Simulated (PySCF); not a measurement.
**[Ra(H2O)]2+: how settings move a single point**

Which settings matter for [Ra(H2O)]2+? Each run alters one on purpose. It is a constructed species; whether it can be made isn't addressed.

Program: PySCF 2.14.0. Level of theory: TPSS, Ra CRENBL with ECP78, O def2-SVP, H def2-SVP; scalar-relativistic core potentials, no spin–orbit coupling. These are calculated values, not measurements.

4 further runs of the same task are left out: 2 for a known fault of the program, 1 that didn't finish, 1 set aside as unsound or not needed.

## Step 1: Where the work starts

4 atoms, charge 2, spin multiplicity 1.

Bond lengths: Ra1–O2 2.681 Å, O2–H3 0.983 Å, O2–H4 0.983 Å. Angles: Ra1–O2–H3 128.6°, Ra1–O2–H4 128.6°, H3–O2–H4 102.8°.

Coordinates:

```csv
atom,x (Å),y (Å),z (Å)
Ra1,0.00000,0.00000,-0.11350
O2,0.00000,0.00000,2.56730
H3,0.76860,0.00000,3.18063
H4,-0.76860,0.00000,3.18063
```

Formal oxidation states: Ra +2. An earlier session relaxed this geometry at TPSS, Ra CRENBL with ECP78, O def2-SVP, H def2-SVP (singlet, point group C2v).

The sound run used a (50, 194) grid (finer on f atoms), a threshold of 1e-8 and at most 55 cycles, and ended at -99.943112 Eh.

## Step 2: Altered run 1

The input, run.py (the lines that set the calculation):

```python
mol = gto.M(atom='''
Ra     0.00000     0.00000    -0.11350
O      0.00000     0.00000     2.56730
H      0.76860     0.00000     3.18063
H     -0.76860     0.00000     3.18063''',
    basis={'Ra': 'CRENBL', 'O': 'def2-SVP', 'H': 'def2-SVP'},
    ecp={'Ra': 'CRENBL'},
    charge=2, spin=0)
mf = dft.RKS(mol, xc='TPSS')
mf.grids.atom_grid = (50, 194)
mf = mf.density_fit()  # fitting sets: Ra AutoAux, O def2-universal-JKFIT, H def2-universal-JKFIT
mf.conv_tol = 1e-06; mf.max_cycle = 55
mf.kernel(dm0)  # dm0: free metal ions and neutral atoms
```

Command:

```bash
$ OMP_NUM_THREADS=2 python run.py
```

Standard output:

```text
init E= -99.9125206364853
  HOMO = -0.778376304714556  LUMO = -0.43253112868782  gap/eV = 9.41093
cycle= 1 E= -99.8224275210432  delta_E= 0.0901  |g|= 0.806  |ddm|=  1.9
  HOMO = -0.444838796464591  LUMO = -0.393104051920233  gap/eV = 1.40777
cycle= 2 E= -99.4313226069856  delta_E= 0.391  |g|= 1.58  |ddm|= 3.61
  HOMO = -0.669653353711734  LUMO = -0.396763977991554  gap/eV = 7.42570
cycle= 3 E= -99.9409124146586  delta_E= -0.51  |g|= 0.0924  |ddm|= 3.25
  HOMO = -0.637859128590602  LUMO = -0.403957809774198  gap/eV = 6.36478
cycle= 4 E= -99.9430744810977  delta_E= -0.00216  |g|= 0.0143  |ddm|= 0.303
  HOMO = -0.636713696741573  LUMO = -0.403224417436352  gap/eV = 6.35357
cycle= 5 E= -99.9431113650097  delta_E= -3.69e-05  |g|= 0.00189  |ddm|= 0.0351
  HOMO = -0.637288261095868  LUMO = -0.403142252931261  gap/eV = 6.37144
cycle= 6 E= -99.9431121421151  delta_E= -7.77e-07  |g|= 0.000314  |ddm|= 0.00498
  HOMO = -0.63730418298098  LUMO = -0.403178211821906  gap/eV = 6.37089
Extra cycle  E= -99.9431121491117  delta_E= -7e-09  |g|= 0.000287  |ddm|= 0.00101
converged SCF energy = -99.9431121491117
```

Wall time 1.3 s (2 threads of Arm Neoverse V1, shared host).

Changed: the SCF threshold (1e-06). It converges in 6 cycles, at the sound run's energy within 0.001 eV, with a largest force component of 0.00 eV/Å. The result survives the change.

## Step 3: Altered run 2

run.py (the lines that set the calculation): that of step 2 with these lines changed.

```diff
@@ -11,3 +11,3 @@
 mf = mf.density_fit()  # fitting sets: Ra AutoAux, O def2-universal-JKFIT, H def2-universal-JKFIT
-mf.conv_tol = 1e-06; mf.max_cycle = 55
-mf.kernel(dm0)  # dm0: free metal ions and neutral atoms
+mf.conv_tol = 1e-08; mf.max_cycle = 55
+mf.kernel(dm0)  # dm0: smeared density
```

Command:

```bash
$ OMP_NUM_THREADS=2 python run.py
```

Standard output:

```text
init E= -99.9293921126402
  HOMO = -0.650490763529533  LUMO = -0.403352923865963  gap/eV = 6.72496
cycle= 1 E= -99.9427834638766  delta_E= -0.0134  |g|= 0.0373  |ddm|= 0.634
  HOMO = -0.624826691298537  LUMO = -0.403572126585104  gap/eV = 6.02064
cycle= 2 E= -99.9421793861592  delta_E= 0.000604  |g|= 0.07  |ddm|= 0.22
  HOMO = -0.636392856511229  LUMO = -0.403464830007515  gap/eV = 6.33829
cycle= 3 E= -99.9431100756131  delta_E= -0.000931  |g|= 0.00256  |ddm|= 0.092
  HOMO = -0.637192676529324  LUMO = -0.403166115089064  gap/eV = 6.36819
cycle= 4 E= -99.9431121039797  delta_E= -2.03e-06  |g|= 0.000537  |ddm|= 0.00878
  HOMO = -0.637280996355493  LUMO = -0.40316457659695  gap/eV = 6.37063
cycle= 5 E= -99.9431121641212  delta_E= -6.01e-08  |g|= 0.000122  |ddm|= 0.00113
  HOMO = -0.637293477071005  LUMO = -0.403168929359147  gap/eV = 6.37085
cycle= 6 E= -99.9431121681981  delta_E= -4.08e-09  |g|= 9.13e-06  |ddm|= 0.000203
  HOMO = -0.637290246769147  LUMO = -0.40316947914188  gap/eV = 6.37075
Extra cycle  E= -99.9431121681997  delta_E= -1.62e-12  |g|= 9.11e-06  |ddm|= 3.97e-05
converged SCF energy = -99.9431121681997
```

Run time: 1.2 s. Hardware: 2 threads of Arm Neoverse V1, shared host.

Changed: the starting guess (smeared density). It converges in 6 cycles, at the sound run's energy within 0.001 eV, with a largest force component of 0.00 eV/Å. The result survives the change.

## Step 4: Altered run 3

run.py (the lines that set the calculation): that of step 3 with these lines changed.

```diff
@@ -9,5 +9,5 @@
 mf = dft.RKS(mol, xc='TPSS')
-mf.grids.atom_grid = (50, 194)
+mf.grids.atom_grid = (30, 86)
 mf = mf.density_fit()  # fitting sets: Ra AutoAux, O def2-universal-JKFIT, H def2-universal-JKFIT
 mf.conv_tol = 1e-08; mf.max_cycle = 55
-mf.kernel(dm0)  # dm0: smeared density
+mf.kernel(dm0)  # dm0: free metal ions and neutral atoms
```

Command:

```bash
$ OMP_NUM_THREADS=2 python run.py
```

Standard output:

```text
init E= -99.9126592101447
  HOMO = -0.777229811713916  LUMO = -0.432206413481548  gap/eV = 9.38856
cycle= 1 E= -99.8227115408794  delta_E= 0.0899  |g|= 0.807  |ddm|= 1.95
  HOMO = -0.444215226513816  LUMO = -0.39287707273672  gap/eV = 1.39698
cycle= 2 E= -99.4284769448467  delta_E= 0.394  |g|= 1.58  |ddm|= 3.65
  HOMO = -0.668949901757991  LUMO = -0.396454850788039  gap/eV = 7.41497
cycle= 3 E= -99.9414498691819  delta_E= -0.513  |g|= 0.0927  |ddm|= 3.28
  HOMO = -0.637064794414478  LUMO = -0.403673281513164  gap/eV = 6.35091
cycle= 4 E= -99.9436338978149  delta_E= -0.00218  |g|= 0.0143  |ddm|= 0.307
  HOMO = -0.635950812620976  LUMO = -0.402952531787218  gap/eV = 6.34021
cycle= 5 E= -99.9436709844842  delta_E= -3.71e-05  |g|= 0.00185  |ddm|= 0.0363
  HOMO = -0.636518322401464  LUMO = -0.402865482404863  gap/eV = 6.35802
cycle= 6 E= -99.9436717357037  delta_E= -7.51e-07  |g|= 0.000258  |ddm|= 0.00487
  HOMO = -0.636518677864252  LUMO = -0.402891471432163  gap/eV = 6.35732
cycle= 7 E= -99.9436717516706  delta_E= -1.6e-08  |g|= 7.94e-05  |ddm|= 0.000694
  HOMO = -0.636523507707999  LUMO = -0.402894085751409  gap/eV = 6.35738
cycle= 8 E= -99.9436717534064  delta_E= -1.74e-09  |g|= 7.75e-06  |ddm|= 0.000113
  HOMO = -0.636521892433159  LUMO = -0.402893364923553  gap/eV = 6.35736
Extra cycle  E= -99.9436717534146  delta_E= -8.21e-12  |g|= 5.65e-06  |ddm|= 4.32e-05
converged SCF energy = -99.9436717534146
```

Wall time 0.9 s (2 threads of Arm Neoverse V1, shared host).

Changed: the integration grid, to (30, 86). It converges in 8 cycles, -0.015 eV from the sound run, with a largest force component of 0.16 eV/Å. The setting is unsound, so these numbers aren't the compound's.

## Step 5: Altered run 4

run.py (the lines that set the calculation): that of step 4 with these lines changed.

```diff
@@ -9,5 +9,5 @@
 mf = dft.RKS(mol, xc='TPSS')
-mf.grids.atom_grid = (30, 86)
+mf.grids.atom_grid = (50, 194)
 mf = mf.density_fit()  # fitting sets: Ra AutoAux, O def2-universal-JKFIT, H def2-universal-JKFIT
-mf.conv_tol = 1e-08; mf.max_cycle = 55
-mf.kernel(dm0)  # dm0: free metal ions and neutral atoms
+mf.conv_tol = 1e-08; mf.max_cycle = 77
+mf.kernel(dm0)  # dm0: core Hamiltonian
```

Command:

```bash
$ OMP_NUM_THREADS=2 python run.py
```

Standard output:

```text
init E= -68.6474948328697
  HOMO = -1.14036089177068  LUMO = -1.13933873287943  gap/eV = 0.02781
cycle= 1 E= -71.9410725820667  delta_E= -3.29  |g|= 4.45  |ddm|= 45.3
  HOMO = -2.08607791290393  LUMO = -1.97690823306113  gap/eV = 2.97066
cycle= 2 E= -58.7563534714347  delta_E= 13.2  |g|= 7.02  |ddm|= 54.5
  HOMO = -0.769682618368483  LUMO = -0.72130729326385  gap/eV = 1.31636
cycle= 3 E= -82.0450671278491  delta_E= -23.3  |g|= 5.53  |ddm|= 13.4
  HOMO = -0.718710335138659  LUMO = -0.71135035925877  gap/eV = 0.20028
cycle= 4 E= -96.984516127185  delta_E= -14.9  |g|= 3.36  |ddm|= 10.2
  HOMO = -0.685082207864187  LUMO = -0.669257633611487  gap/eV = 0.43061
cycle= 5 E= -96.2536246523266  delta_E= 0.731  |g|= 2.36  |ddm|= 4.83
  HOMO = -0.93246284736966  LUMO = -0.520881273558819  gap/eV = 11.19971
cycle= 6 E= -99.4164602120402  delta_E= -3.16  |g|= 1.58  |ddm|= 3.84
  HOMO = -0.726205727839442  LUMO = -0.394659095142107  gap/eV = 9.02184
cycle= 7 E= -99.8826246116982  delta_E= -0.466  |g|= 0.437  |ddm|= 1.64
  HOMO = -0.761666908693556  LUMO = -0.385278691215671  gap/eV = 10.24205
cycle= 8 E= -99.8905921799246  delta_E= -0.00797  |g|= 0.515  |ddm|= 1.13
  HOMO = -0.6782899036752  LUMO = -0.392833973959682  gap/eV = 7.76765
cycle= 9 E= -99.937632793893  delta_E= -0.047  |g|= 0.153  |ddm|= 0.638
  HOMO = -0.632914272098311  LUMO = -0.403651742919021  gap/eV = 6.23855
cycle= 10 E= -99.9430656856987  delta_E= -0.00543  |g|= 0.0127  |ddm|= 0.49
  HOMO = -0.637238110956172  LUMO = -0.403323532929587  gap/eV = 6.36514
cycle= 11 E= -99.9431118115138  delta_E= -4.61e-05  |g|= 0.00116  |ddm|= 0.055
  HOMO = -0.637307448419502  LUMO = -0.403175316465742  gap/eV = 6.37106
cycle= 12 E= -99.9431121634454  delta_E= -3.52e-07  |g|= 0.000154  |ddm|= 0.00571
  HOMO = -0.637291712369091  LUMO = -0.403170239888787  gap/eV = 6.37077
cycle= 13 E= -99.9431121681995  delta_E= -4.75e-09  |g|= 8.91e-06  |ddm|= 0.000305
  HOMO = -0.637290420492526  LUMO = -0.403169061121535  gap/eV = 6.37077
Extra cycle  E= -99.943112168194  delta_E= 5.57e-12  |g|= 1.14e-05  |ddm|= 1.8e-05
converged SCF energy = -99.943112168194
```

Run time: 1.7 s. Hardware: 2 threads of Arm Neoverse V1, shared host.

Changed: the starting guess (bare core Hamiltonian); the cycle limit is 77. It converges in 13 cycles, at the sound run's energy within 0.001 eV, with a largest force component of 0.00 eV/Å. The result survives the change.

## Step 6: Results

| run | changed | ending | energy change (eV) | cycles | time | usable |
| --- | --- | --- | --- | --- | --- | --- |
| 1 | the SCF threshold | converged | 0.000 | 6 | 1.3 s | yes |
| 2 | the starting guess | converged | 0.000 | 6 | 1.2 s | yes |
| 3 | the integration grid | converged | -0.015 | 8 | 0.9 s | no |
| 4 | the starting guess | converged | 0.000 | 13 | 1.7 s | yes |

3 of 4 altered runs give a usable result. 1 ended normally with numbers unfit to quote.
